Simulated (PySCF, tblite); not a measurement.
# C₇H₁₁BrO: geometry, infrared bands and NMR shifts

What infrared bands and NMR shifts should C₇H₁₁BrO (`C=C[C@@]1(Br)CCCOC1`) show?

Computed with tblite 0.8.0 and PySCF 2.14.0, with density-fitted response routines of our own, on a single molecule in the gas phase. Atoms count from 0, in the outputs and in this text.

### Step 1. The starting structure

20 atoms, charge 0, multiplicity 1; geometry from: force field or distance geometry start.

Bonds of the start (Å): C0–C1 1.32, C1–C2 1.52, C2–Br3 1.94, C2–C4 1.49, C4–C5 1.49, C5–C6 1.49, C6–O7 1.34, O7–C8 1.37, C8–C2 1.47, C0–H9 1.09, C0–H10 1.07, C1–H11 1.09, C4–H12 1.11, C4–H13 1.11, C5–H14 1.11, C5–H15 1.12, C6–H16 1.13, C6–H17 1.14, C8–H18 1.12, C8–H19 1.11.

### Step 2. Relaxing the molecule with GFN2-xTB

The job: settings as JSON, then the geometry in Å.

```
{"job": {"kind": "relax", "xc": "GFN2-xTB", "basis": "xTB"}, "charge": 0, "multiplicity": 1}
C     -1.450100     1.710500     0.245400
C     -1.623800     0.626600    -0.492100
C     -0.803200    -0.632500    -0.262800
Br    -1.963100    -2.091000    -0.805300
C      0.362600    -0.678100    -1.190800
C      1.396800     0.253700    -0.660200
C      1.680200     0.043700     0.784900
O      0.667400    -0.220500     1.624900
C     -0.486100    -0.790400     1.167400
H     -2.022500     2.626200     0.124200
H     -0.716200     1.692200     1.026100
H     -2.357600     0.547100    -1.297600
H      0.766200    -1.714500    -1.165300
H      0.079000    -0.457000    -2.236300
H      1.183400     1.331100    -0.815200
H      2.353000     0.027400    -1.198800
H      2.266800     0.935500     1.143500
H      2.417800    -0.816900     0.855200
H     -0.394500    -1.890800     1.360900
H     -1.361600    -0.491500     1.788700
```

Launch:

```bash
$ OMP_NUM_THREADS=1 python probes_run.py task.json out
```

This one command runs all jobs of the session in turn.

**Question.** This job is followed by: GFN2-xTB harmonic vibrations, gas phase; GIAO PBE0/pcSseg-1 NMR shielding, non-relativistic, gas phase. What will the session give for the following? strongest single infrared mode (GFN2-xTB); zero-point energy (GFN2-xTB); 13C shifts against TMS (PBE0/pcSseg-1); 1H shifts against TMS (PBE0/pcSseg-1); 79Br shifts against HBr (PBE0/pcSseg-1); 17O shifts against H2O (PBE0/pcSseg-1).

**Answer**, as computed:

| quantity | value |
| --- | --- |
| strongest single infrared mode (GFN2-xTB) | 1115 cm⁻¹, 65 km/mol |
| zero-point energy (GFN2-xTB) | 103.5 kcal/mol |
| 13C shifts against TMS (PBE0/pcSseg-1) | 149.2, 124.1, 77.6, 77.0, 71.4, 44.3, 30.4 ppm |
| 1H shifts against TMS (PBE0/pcSseg-1) | 6.27, 5.96, 5.68, 4.61, 4.09, 3.92, 3.48, 2.33, 2.26, 2.07, 1.27 ppm |
| 79Br shifts against HBr (PBE0/pcSseg-1) | 749 ppm |
| 17O shifts against H2O (PBE0/pcSseg-1) | 69.4 ppm |

Relaxing lowered the energy by 0.858 eV in 91 steps; the close pair that moved most is C6–O7, from 1.342 to 1.410 Å. No mode is imaginary among the 54: a minimum at this level. The strongest single mode, at 1115 cm⁻¹, is carried by O7, C6, C8, C5. Unscaled tight-binding wavenumbers are off by several per cent, some by more. Its intensities can rank the bands wrongly. C2 stands next to heavy halogen, whose spin-orbit shielding this run leaves out, so the computed shift lies too far downfield, most of all for carbon beside Br or I. C1 (alkene CH) lies farthest downfield among carbon, at 149.2 ppm; an sp2 carbon of a C=C bond. H11 (hydrogen on an alkene CH) lies farthest downfield among hydrogen, at 6.27 ppm; olefinic region. At PBE0/pcSseg-1: Shielding is most anisotropic at Br3 (span 1702 ppm, paramagnetic term -1249 ppm). Spin-orbit coupling is left out, which matters for shieldings and couplings at and beside the heavy atoms.

Wall time with 20 atoms in the input: PBE0/pcSseg-1 NMR shielding in PySCF, 52 s, on one thread of Arm Neoverse V2. The hosts were shared with other jobs.
